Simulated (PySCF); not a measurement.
# CdO⁺: the SCF solver's settings

Aim: find out which solver settings change the answer for CdO⁺.

The runs use PySCF 2.14.0; method and basis as typed in the scripts.

3 further runs of the same task are left out: 2 for a known fault of the program, 1 that didn't finish.

### Step 1. The system as given

CdO⁺: 2 atoms, charge 1, spin multiplicity 2.

Bond lengths: Cd1–O2 1.953 Å.

### Step 2. Base script

Contents of input.py:

```python
from pyscf import gto, scf, mcscf

mol = gto.M(
    atom='Cd 0 0 0; O 0 0 1.953',
    basis='def2-svpd',
    ecp={'Cd': 'def2-svpd'},
    charge=1,
    spin=1,
    verbose=4,
)
mf = scf.ROHF(mol)
mf.kernel()
mc = mcscf.CASCI(mf, 8, 7)
mc.kernel()
mc.analyze()
mf.dip_moment()
print('orbital energies (hartree):', mf.mo_energy[..., max(0, mol.nelec[1]-3):mol.nelec[0]+3].round(4))
```

On the command line:

```console
$ OMP_NUM_THREADS=1 python input.py
```

Its log is not repeated here.

It gives: E(SCF) = -241.265124 Eh, 12 cycles, E(CAS) − E(SCF) = -0.00908 Eh.

The bond length is a typed value, not an optimised one. The dipole of an ion depends on the origin.

### Step 3. Convergence threshold 1e-11 hartree

Variant 1 changes convergence threshold: default → 1e-11 hartree.

Edit input.py of step 2 so:

```diff
@@ -11,2 +11,3 @@
 mf = scf.ROHF(mol)
+mf.conv_tol = 1e-11
 mf.kernel()
```

On the command line:

```console
$ OMP_NUM_THREADS=1 python input.py
```

Output:

```text
PySCF version 2.14.0

[INPUT] verbose = 4
[INPUT] num. atoms = 2
[INPUT] num. electrons = 27
[INPUT] charge = 1
[INPUT] spin (= nelec alpha-beta = 2S) = 1
[INPUT] symmetry False subgroup None
[INPUT] Mole.unit = angstrom
[INPUT] Symbol           X                Y                Z      unit          X                Y                Z       unit  Magmom
[INPUT]  1 Cd     0.000000000000   0.000000000000   0.000000000000 AA    0.000000000000   0.000000000000   0.000000000000 Bohr   0.0
[INPUT]  2 O      0.000000000000   0.000000000000   1.953000000000 AA    0.000000000000   0.000000000000   3.690635121276 Bohr   0.0

nuclear repulsion = 43.3529717087558
number of shells = 21
number of NR pGTOs = 93
number of NR cGTOs = 57
basis = def2-svpd
ecp = {'Cd': 'def2-svpd'}

******** <class 'pyscf.scf.rohf.ROHF'> ********
method = ROHF
initial guess = minao
damping factor = 0
level_shift factor = 0
DIIS = <class 'pyscf.scf.diis.CDIIS'>
diis_start_cycle = 1
diis_space = 8
diis_damp = 0
SCF conv_tol = 1e-11
SCF conv_tol_grad = None
SCF max_cycles = 50
direct_scf = True
direct_scf_tol = 1e-13
num. doubly occ = 13  num. singly occ = 1
Set gradient conv threshold to 3.16228e-06
init E= -226.674763244844
  HOMO = -0.817232912026028  LUMO = -0.72576940207189  gap/eV = 2.48885
cycle= 1 E= -240.886730968944  delta_E= -14.2  |g|= 1.36  |ddm|= 2.29
  HOMO = -0.645430464490755  LUMO = -0.242711963851786  gap/eV = 10.95853
cycle= 2 E= -241.039591622569  delta_E= -0.153  |g|= 0.97  |ddm|= 1.75
  HOMO = -0.379856020797174  LUMO = -0.277849034162585  gap/eV = 2.77575
cycle= 3 E= -241.252856684659  delta_E= -0.213  |g|= 0.154  |ddm|= 0.645
  HOMO = -0.454480252883975  LUMO = -0.281324060987878  gap/eV = 4.71182
cycle= 4 E= -241.262363219695  delta_E= -0.00951  |g|= 0.0812  |ddm|= 0.186
  HOMO = -0.419461522327062  LUMO = -0.278723922608883  gap/eV = 3.82967
cycle= 5 E= -241.264305217301  delta_E= -0.00194  |g|= 0.0269  |ddm|= 0.0507
  HOMO = -0.407022602344238  LUMO = -0.280144389685343  gap/eV = 3.45253
cycle= 6 E= -241.265010613883  delta_E= -0.000705  |g|= 0.00826  |ddm|= 0.0577
  HOMO = -0.404929792180596  LUMO = -0.281047446832005  gap/eV = 3.37101
cycle= 7 E= -241.265082784495  delta_E= -7.22e-05  |g|= 0.00501  |ddm|= 0.0295
  HOMO = -0.404483301027323  LUMO = -0.281371992290993  gap/eV = 3.35003
cycle= 8 E= -241.265123335854  delta_E= -4.06e-05  |g|= 0.000766  |ddm|= 0.0168
  HOMO = -0.404273359266689  LUMO = -0.281401210456995  gap/eV = 3.34352
cycle= 9 E= -241.265123863987  delta_E= -5.28e-07  |g|= 0.000189  |ddm|= 0.00219
  HOMO = -0.404265101305612  LUMO = -0.281419331361505  gap/eV = 3.34280
cycle= 10 E= -241.265123889056  delta_E= -2.51e-08  |g|= 5.28e-05  |ddm|= 0.000454
  HOMO = -0.404274483376927  LUMO = -0.281418400417071  gap/eV = 3.34308
cycle= 11 E= -241.265123891271  delta_E= -2.21e-09  |g|= 1.21e-05  |ddm|= 0.000192
  HOMO = -0.40427227537868  LUMO = -0.281418821177965  gap/eV = 3.34301
cycle= 12 E= -241.265123891377  delta_E= -1.06e-10  |g|= 3.16e-06  |ddm|= 4.3e-05
  HOMO = -0.404273089238245  LUMO = -0.281418706670241  gap/eV = 3.34304
cycle= 13 E= -241.265123891386  delta_E= -8.47e-12  |g|= 9.42e-07  |ddm|= 1.18e-05
  HOMO = -0.404272586895981  LUMO = -0.281418712940539  gap/eV = 3.34302
Extra cycle  E= -241.265123891386  delta_E= -5.68e-13  |g|= 5.18e-07  |ddm|= 1.09e-06
converged SCF energy = -241.265123891386

******** <class 'pyscf.mcscf.casci.CASCI'> ********
CAS (4e+3e, 8o), ncore = 10, nvir = 39
natorb = False
canonicalization = True
sorting_mo_energy = False
******** <class 'pyscf.fci.direct_spin1.FCISolver'> ********
max. cycles = 200
conv_tol = 1e-08
davidson only = False
linear dependence = 1e-12
level shift = 0.001
max iter space = 12
nroots = 1
pspace_size = 400
spin = None
Density matrix diagonal elements [1.99959959e+00 1.99549974e+00 1.96724167e+00 9.99334095e-01
 2.93499406e-02 1.05156531e-03 4.40143179e-03 3.52196600e-03]
CASCI converged
CASCI E = -241.274203512480  E(CI) = -15.6059245218303  S^2 = 0.7500000
Natural occ [1.99964012e+00 1.99572705e+00 1.97204236e+00 9.99348637e-01
 2.78786380e-02 4.17412645e-03 1.03702379e-03 1.52040763e-04]
Natural orbital (expansion on meta-Lowdin AOs) in CAS space
               #1        #2        #3        #4        #5
0 Cd 4s          0.00239   0.00000   0.01374  -0.00000  -0.01515
0 Cd 5s          0.10784   0.00000   0.43045  -0.00000  -0.85569
0 Cd 6s         -0.01313   0.00000  -0.05829   0.00000  -0.10364
0 Cd 7s         -0.01879   0.00000  -0.05168   0.00000  -0.01941
0 Cd 8s         -0.00876   0.00000   0.04645  -0.00000  -0.01985
0 Cd 4px         0.01920   0.00000   0.01827  -0.00000   0.04339
0 Cd 4py        -0.00000  -0.00123  -0.00000  -0.02733   0.00000
0 Cd 4pz         0.00000  -0.03636   0.00000   0.00093  -0.00000
0 Cd 5px         0.02312   0.00000   0.03730  -0.00000   0.05626
0 Cd 5py         0.00000   0.00016   0.00000   0.00203  -0.00000
0 Cd 5pz        -0.00000   0.00479  -0.00000  -0.00007   0.00000
0 Cd 6px        -0.03203  -0.00000  -0.01906  -0.00000  -0.13288
0 Cd 6py        -0.00000  -0.00248  -0.00000  -0.03083   0.00000
0 Cd 6pz        -0.00000   0.07315  -0.00000  -0.00104   0.00000
0 Cd 7px         0.11918   0.00000   0.07761  -0.00000   0.02348
0 Cd 7py         0.00000   0.00075  -0.00000   0.01715   0.00000
0 Cd 7pz        -0.00000   0.02215   0.00000  -0.00058  -0.00000
0 Cd 4dxy       -0.00000   0.16261  -0.00000  -0.00372  -0.00000
0 Cd 4dyz        0.87010   0.00000   0.12816  -0.00000   0.15134
0 Cd 4dz^2      -0.00000  -0.00551  -0.00000  -0.10984  -0.00000
0 Cd 4dxz        0.04686  -0.00000   0.00141  -0.00000  -0.00213
0 Cd 4dx2-y2    -0.00361   0.00000  -0.00005   0.00000   0.00007
0 Cd 5dxy        0.00000  -0.04418   0.00000   0.00102  -0.00000
0 Cd 5dyz        0.36709   0.00000   0.07022  -0.00000   0.06921
0 Cd 5dz^2       0.00000   0.00150   0.00000   0.03015  -0.00000
0 Cd 5dxz       -0.02477  -0.00000   0.00089   0.00000  -0.00113
0 Cd 5dx2-y2     0.00012   0.00000   0.00010  -0.00000  -0.00014
0 Cd 4f-3        0.00000  -0.00000  -0.00000   0.00000   0.00000
0 Cd 4f-2        0.00002  -0.00000   0.00001  -0.00000  -0.00001
0 Cd 4f-1       -0.00000   0.00772  -0.00000  -0.00022  -0.00000
0 Cd 4f+0       -0.01377   0.00000  -0.00915   0.00000  -0.00465
0 Cd 4f+1        0.00000   0.00026   0.00000   0.00651   0.00000
0 Cd 4f+2       -0.00030  -0.00000  -0.00015   0.00000   0.00019
0 Cd 4f+3       -0.00000  -0.00000   0.00000  -0.00000  -0.00000
1 O 1s           0.00031   0.00000  -0.00029   0.00000  -0.00102
1 O 2s          -0.13779  -0.00000   0.15737  -0.00000  -0.11374
1 O 3s           0.06904   0.00000   0.01590   0.00000  -0.12530
1 O 4s          -0.04894   0.00000   0.00953   0.00000   0.03122
1 O 2px          0.00000   0.03319   0.00000   0.99080   0.00000
1 O 2py         -0.00000   0.97973  -0.00000  -0.03356  -0.00000
1 O 2pz         -0.19953  -0.00000   0.86392  -0.00000   0.39585
1 O 3px          0.00000   0.00130   0.00000  -0.00592  -0.00000
1 O 3py         -0.00000   0.03834  -0.00000   0.00020   0.00000
1 O 3pz          0.00225  -0.00000   0.03871  -0.00000   0.12162
1 O 4px         -0.00000  -0.00045   0.00000  -0.02124  -0.00000
1 O 4py          0.00000  -0.01329  -0.00000   0.00072   0.00000
1 O 4pz          0.09761  -0.00000  -0.02759   0.00000  -0.02939
1 O 3dxy        -0.00003  -0.00000  -0.00000  -0.00000  -0.00007
1 O 3dyz         0.00000  -0.03206   0.00000   0.00111  -0.00000
1 O 3dz^2        0.02622  -0.00000  -0.04229   0.00000  -0.03291
1 O 3dxz        -0.00000  -0.00109  -0.00000  -0.03279   0.00000
1 O 3dx2-y2      0.00249   0.00000   0.00003   0.00000   0.00103
1 O 4dxy        -0.00003   0.00000   0.00005  -0.00000  -0.00017
1 O 4dyz         0.00000  -0.02602   0.00000   0.00082  -0.00000
1 O 4dz^2       -0.02399  -0.00000  -0.03504   0.00000  -0.04505
1 O 4dxz        -0.00000  -0.00088  -0.00000  -0.02427   0.00000
1 O 4dx2-y2      0.00462   0.00000  -0.00074   0.00000   0.00242
               #6        #7        #8
0 Cd 4s         -0.00000  -0.00000   0.00133
0 Cd 5s          0.00000  -0.00000   0.05565
0 Cd 6s          0.00000  -0.00000  -0.02868
0 Cd 7s          0.00000   0.00000  -0.05751
0 Cd 8s         -0.00000  -0.00000   0.01378
0 Cd 4px         0.00000   0.00000  -0.02660
0 Cd 4py        -0.00432  -0.12878  -0.00000
0 Cd 4pz        -0.12755   0.00436   0.00000
0 Cd 5px        -0.00000  -0.00000   0.06430
0 Cd 5py         0.00463   0.13597   0.00000
0 Cd 5pz         0.13674  -0.00461  -0.00000
0 Cd 6px        -0.00000   0.00000  -0.22546
0 Cd 6py        -0.03088  -0.91400  -0.00000
0 Cd 6pz         0.91166  -0.03096  -0.00000
0 Cd 7px         0.00000   0.00000  -0.90748
0 Cd 7py        -0.00641  -0.18891  -0.00000
0 Cd 7pz        -0.18937   0.00640   0.00000
0 Cd 4dxy       -0.08479   0.00255   0.00000
0 Cd 4dyz       -0.00000  -0.00000   0.16252
0 Cd 4dz^2       0.00287   0.07536   0.00000
0 Cd 4dxz       -0.00000  -0.00000  -0.00132
0 Cd 4dx2-y2     0.00000   0.00000   0.00001
0 Cd 5dxy       -0.09208   0.00320   0.00000
0 Cd 5dyz        0.00000   0.00000  -0.10007
0 Cd 5dz^2       0.00312   0.09454   0.00000
0 Cd 5dxz       -0.00000  -0.00000  -0.00124
0 Cd 5dx2-y2     0.00000  -0.00000  -0.00013
0 Cd 4f-3        0.00003  -0.00000  -0.00000
0 Cd 4f-2        0.00000   0.00000  -0.00001
0 Cd 4f-1       -0.00630   0.00021   0.00000
0 Cd 4f+0       -0.00000   0.00000  -0.00306
0 Cd 4f+1       -0.00021  -0.00613  -0.00000
0 Cd 4f+2       -0.00000   0.00000   0.00015
0 Cd 4f+3        0.00000   0.00003   0.00000
1 O 1s          -0.00000  -0.00000  -0.00044
1 O 2s           0.00000  -0.00000   0.00351
1 O 3s           0.00000  -0.00000   0.03472
1 O 4s           0.00000  -0.00000   0.26663
1 O 2px         -0.00234  -0.02596  -0.00000
1 O 2py         -0.06903   0.00088   0.00000
1 O 2pz         -0.00000  -0.00000   0.01657
1 O 3px          0.00433   0.12705   0.00000
1 O 3py          0.12772  -0.00430  -0.00000
1 O 3pz         -0.00000   0.00000   0.01635
1 O 4px          0.00542   0.16210   0.00000
1 O 4py          0.16004  -0.00549  -0.00000
1 O 4pz         -0.00000  -0.00000   0.01568
1 O 3dxy        -0.00000   0.00000  -0.00014
1 O 3dyz        -0.07575   0.00259   0.00000
1 O 3dz^2        0.00000   0.00000  -0.02288
1 O 3dxz        -0.00257  -0.07651  -0.00000
1 O 3dx2-y2     -0.00000  -0.00000   0.00209
1 O 4dxy        -0.00000   0.00000  -0.00030
1 O 4dyz        -0.16959   0.00578   0.00000
1 O 4dz^2        0.00000   0.00000  -0.05745
1 O 4dxz        -0.00574  -0.17058  -0.00000
1 O 4dx2-y2     -0.00000  -0.00000   0.00438
<mo_coeff-mcscf|mo_coeff-hf>  1      1        0.99999999
<mo_coeff-mcscf|mo_coeff-hf>  2      2        0.99999584
<mo_coeff-mcscf|mo_coeff-hf>  3      3        0.99999880
<mo_coeff-mcscf|mo_coeff-hf>  4      5        0.99999540
<mo_coeff-mcscf|mo_coeff-hf>  5      4        0.99999878
<mo_coeff-mcscf|mo_coeff-hf>  6      6        0.99999867
<mo_coeff-mcscf|mo_coeff-hf>  7      7        0.99999878
<mo_coeff-mcscf|mo_coeff-hf>  8      10       0.99999880
<mo_coeff-mcscf|mo_coeff-hf>  9      8        0.99999912
<mo_coeff-mcscf|mo_coeff-hf>  10     9        1.00000000
<mo_coeff-mcscf|mo_coeff-hf>  11     11       1.00000000
<mo_coeff-mcscf|mo_coeff-hf>  12     12       1.00000000
<mo_coeff-mcscf|mo_coeff-hf>  13     13       1.00000000
<mo_coeff-mcscf|mo_coeff-hf>  14     14       1.00000000
<mo_coeff-mcscf|mo_coeff-hf>  15     15       1.00000000
<mo_coeff-mcscf|mo_coeff-hf>  16     16       1.00000000
<mo_coeff-mcscf|mo_coeff-hf>  17     17       1.00000000
<mo_coeff-mcscf|mo_coeff-hf>  18     18       1.00000000
<mo_coeff-mcscf|mo_coeff-hf>  19     19       0.99925534
<mo_coeff-mcscf|mo_coeff-hf>  20     20       0.99706294
<mo_coeff-mcscf|mo_coeff-hf>  21     21       0.99817535
<mo_coeff-mcscf|mo_coeff-hf>  22     23       0.99901345
<mo_coeff-mcscf|mo_coeff-hf>  23     22       0.99709217
<mo_coeff-mcscf|mo_coeff-hf>  24     24       0.99820109
<mo_coeff-mcscf|mo_coeff-hf>  25     25       0.99838193
<mo_coeff-mcscf|mo_coeff-hf>  26     26       0.99863258
<mo_coeff-mcscf|mo_coeff-hf>  27     27       0.99820802
<mo_coeff-mcscf|mo_coeff-hf>  28     28       0.99820600
<mo_coeff-mcscf|mo_coeff-hf>  29     29       0.99931491
<mo_coeff-mcscf|mo_coeff-hf>  30     30       0.99931705
<mo_coeff-mcscf|mo_coeff-hf>  31     31       0.99820198
<mo_coeff-mcscf|mo_coeff-hf>  32     32       0.99820790
<mo_coeff-mcscf|mo_coeff-hf>  33     33       0.99552692
<mo_coeff-mcscf|mo_coeff-hf>  34     34       0.99937807
<mo_coeff-mcscf|mo_coeff-hf>  35     35       0.99938332
<mo_coeff-mcscf|mo_coeff-hf>  36     36       0.99521519
<mo_coeff-mcscf|mo_coeff-hf>  37     37       0.99910349
<mo_coeff-mcscf|mo_coeff-hf>  38     38       0.99910898
<mo_coeff-mcscf|mo_coeff-hf>  39     39       0.99898307
<mo_coeff-mcscf|mo_coeff-hf>  40     40       0.99992107
<mo_coeff-mcscf|mo_coeff-hf>  41     41       0.99991009
<mo_coeff-mcscf|mo_coeff-hf>  42     42       0.99994010
<mo_coeff-mcscf|mo_coeff-hf>  43     43       0.99988634
<mo_coeff-mcscf|mo_coeff-hf>  44     44       0.99999572
<mo_coeff-mcscf|mo_coeff-hf>  45     45       0.99999919
<mo_coeff-mcscf|mo_coeff-hf>  46     46       0.99999933
<mo_coeff-mcscf|mo_coeff-hf>  47     47       0.99953434
<mo_coeff-mcscf|mo_coeff-hf>  48     48       0.99955111
<mo_coeff-mcscf|mo_coeff-hf>  49     49       0.99977184
<mo_coeff-mcscf|mo_coeff-hf>  50     50       0.99983650
<mo_coeff-mcscf|mo_coeff-hf>  51     51       0.99788991
<mo_coeff-mcscf|mo_coeff-hf>  52     53       0.99954905
<mo_coeff-mcscf|mo_coeff-hf>  53     52       0.99940910
<mo_coeff-mcscf|mo_coeff-hf>  54     54       0.99977191
<mo_coeff-mcscf|mo_coeff-hf>  55     55       0.99983641
<mo_coeff-mcscf|mo_coeff-hf>  56     56       0.99801589
<mo_coeff-mcscf|mo_coeff-hf>  57     57       1.00000000
** Largest CI components **
  [alpha occ-orbitals] [beta occ-orbitals]            CI coefficient
  [0 1 2 3]            [0 1 2]                         0.986956570280
 ** Mulliken pop on meta-lowdin orthogonal AOs  **
 ** Mulliken pop  **
pop of  0 Cd 4s           1.81794
pop of  0 Cd 5s           0.46512
pop of  0 Cd 6s           0.01024
pop of  0 Cd 7s           0.06296
pop of  0 Cd 8s           0.11258
pop of  0 Cd 4px          1.98007
pop of  0 Cd 4py          1.72237
pop of  0 Cd 4pz          1.72472
pop of  0 Cd 5px          0.00712
pop of  0 Cd 5py          0.13517
pop of  0 Cd 5pz          0.13515
pop of  0 Cd 6px          0.00948
pop of  0 Cd 6py          0.04108
pop of  0 Cd 6pz          0.05351
pop of  0 Cd 7px          0.04469
pop of  0 Cd 7py          0.10666
pop of  0 Cd 7pz          0.10733
pop of  0 Cd 4dxy         1.58439
pop of  0 Cd 4dyz         1.57703
pop of  0 Cd 4dz^2        1.56644
pop of  0 Cd 4dxz         1.55192
pop of  0 Cd 4dx2-y2      1.99748
pop of  0 Cd 5dxy         0.34136
pop of  0 Cd 5dyz         0.29083
pop of  0 Cd 5dz^2        0.34316
pop of  0 Cd 5dxz         0.43476
pop of  0 Cd 5dx2-y2      0.00238
pop of  0 Cd 4f-3         0.00000
pop of  0 Cd 4f-2         0.00006
pop of  0 Cd 4f-1         0.00033
pop of  0 Cd 4f+0         0.00057
pop of  0 Cd 4f+1         0.00026
pop of  0 Cd 4f+2         0.00007
pop of  0 Cd 4f+3         0.00000
pop of  1 O 1s            1.99999
pop of  1 O 2s            1.96439
pop of  1 O 3s            0.01685
pop of  1 O 4s            0.01010
pop of  1 O 2px           1.00669
pop of  1 O 2py           1.96790
pop of  1 O 2pz           1.58143
pop of  1 O 3px           0.02163
pop of  1 O 3py           0.02407
pop of  1 O 3pz           0.01073
pop of  1 O 4px           0.00290
pop of  1 O 4py           0.00299
pop of  1 O 4pz           0.02447
pop of  1 O 3dxy          0.00001
pop of  1 O 3dyz          0.01888
pop of  1 O 3dz^2         0.00636
pop of  1 O 3dxz          0.01765
pop of  1 O 3dx2-y2       0.00246
pop of  1 O 4dxy          0.00007
pop of  1 O 4dyz          0.03812
pop of  1 O 4dz^2         0.00674
pop of  1 O 4dxz          0.03752
pop of  1 O 4dx2-y2       0.01081
 ** Mulliken atomic charges  **
charge of    0Cd =      1.77276
charge of    1O =     -0.77276
Mulliken spin population analysis on meta-Lowdin AOs:
 ** Mulliken pop on meta-lowdin orthogonal AOs  **
 ** Mulliken pop  **
pop of  0 Cd 4s          -0.00003
pop of  0 Cd 5s          -0.04970
pop of  0 Cd 6s           0.00090
pop of  0 Cd 7s           0.00012
pop of  0 Cd 8s          -0.00013
pop of  0 Cd 4px          0.00013
pop of  0 Cd 4py          0.00076
pop of  0 Cd 4pz         -0.00016
pop of  0 Cd 5px          0.00030
pop of  0 Cd 5py          0.00002
pop of  0 Cd 5pz         -0.00003
pop of  0 Cd 6px          0.00040
pop of  0 Cd 6py          0.00167
pop of  0 Cd 6pz         -0.00241
pop of  0 Cd 7px          0.00113
pop of  0 Cd 7py          0.00032
pop of  0 Cd 7pz          0.00014
pop of  0 Cd 4dxy         0.00051
pop of  0 Cd 4dyz         0.00383
pop of  0 Cd 4dz^2        0.01193
pop of  0 Cd 4dxz        -0.00000
pop of  0 Cd 4dx2-y2     -0.00000
pop of  0 Cd 5dxy        -0.00014
pop of  0 Cd 5dyz         0.00095
pop of  0 Cd 5dz^2        0.00091
pop of  0 Cd 5dxz         0.00000
pop of  0 Cd 5dx2-y2     -0.00000
pop of  0 Cd 4f-3         0.00000
pop of  0 Cd 4f-2        -0.00000
pop of  0 Cd 4f-1         0.00000
pop of  0 Cd 4f+0         0.00001
pop of  0 Cd 4f+1         0.00004
pop of  0 Cd 4f+2        -0.00000
pop of  0 Cd 4f+3         0.00000
pop of  1 O 1s            0.00000
pop of  1 O 2s           -0.00227
pop of  1 O 3s           -0.00029
pop of  1 O 4s           -0.00002
pop of  1 O 2px           0.97151
pop of  1 O 2py           0.00419
pop of  1 O 2pz           0.05228
pop of  1 O 3px           0.00005
pop of  1 O 3py          -0.00017
pop of  1 O 3pz           0.00072
pop of  1 O 4px           0.00046
pop of  1 O 4py           0.00007
pop of  1 O 4pz           0.00011
pop of  1 O 3dxy          0.00000
pop of  1 O 3dyz         -0.00008
pop of  1 O 3dz^2         0.00019
pop of  1 O 3dxz          0.00107
pop of  1 O 3dx2-y2       0.00000
pop of  1 O 4dxy         -0.00000
pop of  1 O 4dyz         -0.00016
pop of  1 O 4dz^2         0.00022
pop of  1 O 4dxz          0.00061
pop of  1 O 4dx2-y2      -0.00000
 ** Mulliken atomic charges  **
charge of    0Cd =     20.02852
charge of    1O =      6.97148
spop of 0 Cd 4s        -0.00003
spop of 0 Cd 5s        -0.04970
spop of 0 Cd 6s         0.00090
spop of 0 Cd 7s         0.00012
spop of 0 Cd 8s        -0.00013
spop of 0 Cd 4px        0.00013
spop of 0 Cd 4py        0.00076
spop of 0 Cd 4pz       -0.00016
spop of 0 Cd 5px        0.00030
spop of 0 Cd 5py        0.00002
spop of 0 Cd 5pz       -0.00003
spop of 0 Cd 6px        0.00040
spop of 0 Cd 6py        0.00167
spop of 0 Cd 6pz       -0.00241
spop of 0 Cd 7px        0.00113
spop of 0 Cd 7py        0.00032
spop of 0 Cd 7pz        0.00014
spop of 0 Cd 4dxy       0.00051
spop of 0 Cd 4dyz       0.00383
spop of 0 Cd 4dz^2      0.01193
spop of 0 Cd 4dxz      -0.00000
spop of 0 Cd 4dx2-y2   -0.00000
spop of 0 Cd 5dxy      -0.00014
spop of 0 Cd 5dyz       0.00095
spop of 0 Cd 5dz^2      0.00091
spop of 0 Cd 5dxz       0.00000
spop of 0 Cd 5dx2-y2   -0.00000
spop of 0 Cd 4f-3       0.00000
spop of 0 Cd 4f-2      -0.00000
spop of 0 Cd 4f-1       0.00000
spop of 0 Cd 4f+0       0.00001
spop of 0 Cd 4f+1       0.00004
spop of 0 Cd 4f+2      -0.00000
spop of 0 Cd 4f+3       0.00000
spop of 1 O 1s          0.00000
spop of 1 O 2s         -0.00227
spop of 1 O 3s         -0.00029
spop of 1 O 4s         -0.00002
spop of 1 O 2px         0.97151
spop of 1 O 2py         0.00419
spop of 1 O 2pz         0.05228
spop of 1 O 3px         0.00005
spop of 1 O 3py        -0.00017
spop of 1 O 3pz         0.00072
spop of 1 O 4px         0.00046
spop of 1 O 4py         0.00007
spop of 1 O 4pz         0.00011
spop of 1 O 3dxy        0.00000
spop of 1 O 3dyz       -0.00008
spop of 1 O 3dz^2       0.00019
spop of 1 O 3dxz        0.00107
spop of 1 O 3dx2-y2     0.00000
spop of 1 O 4dxy       -0.00000
spop of 1 O 4dyz       -0.00016
spop of 1 O 4dz^2       0.00022
spop of 1 O 4dxz        0.00061
spop of 1 O 4dx2-y2    -0.00000
Mulliken atomic spins:
spin of  0Cd =     -0.02852
spin of  1O =      1.02852

WARN: System has nonzero charge 1; the dipole moment is origin-dependent.
Location of origin: [0. 0. 0.]

Dipole moment(X, Y, Z, Debye):  0.00000, -0.00000, -5.01249
orbital energies (hartree): [-1.0649 -0.6837 -0.6796 -0.4043 -0.2814 -0.1455 -0.144 ]
```

Wall time 1.5 s (1 thread of Arm Neoverse V1, shared host); peak memory 0.13 GiB.

Result: E(SCF) = -241.265124 Eh (no change), 13 cycles, E(CAS) − E(SCF) = -0.00908 Eh.

Natural occupations of the active orbitals: 2.00, 2.00, 1.97, 1.00, 0.03, 0.00, 0.00, 0.00. All lie within 0.1 of a whole number.

(Continued in part 2 of 4.)
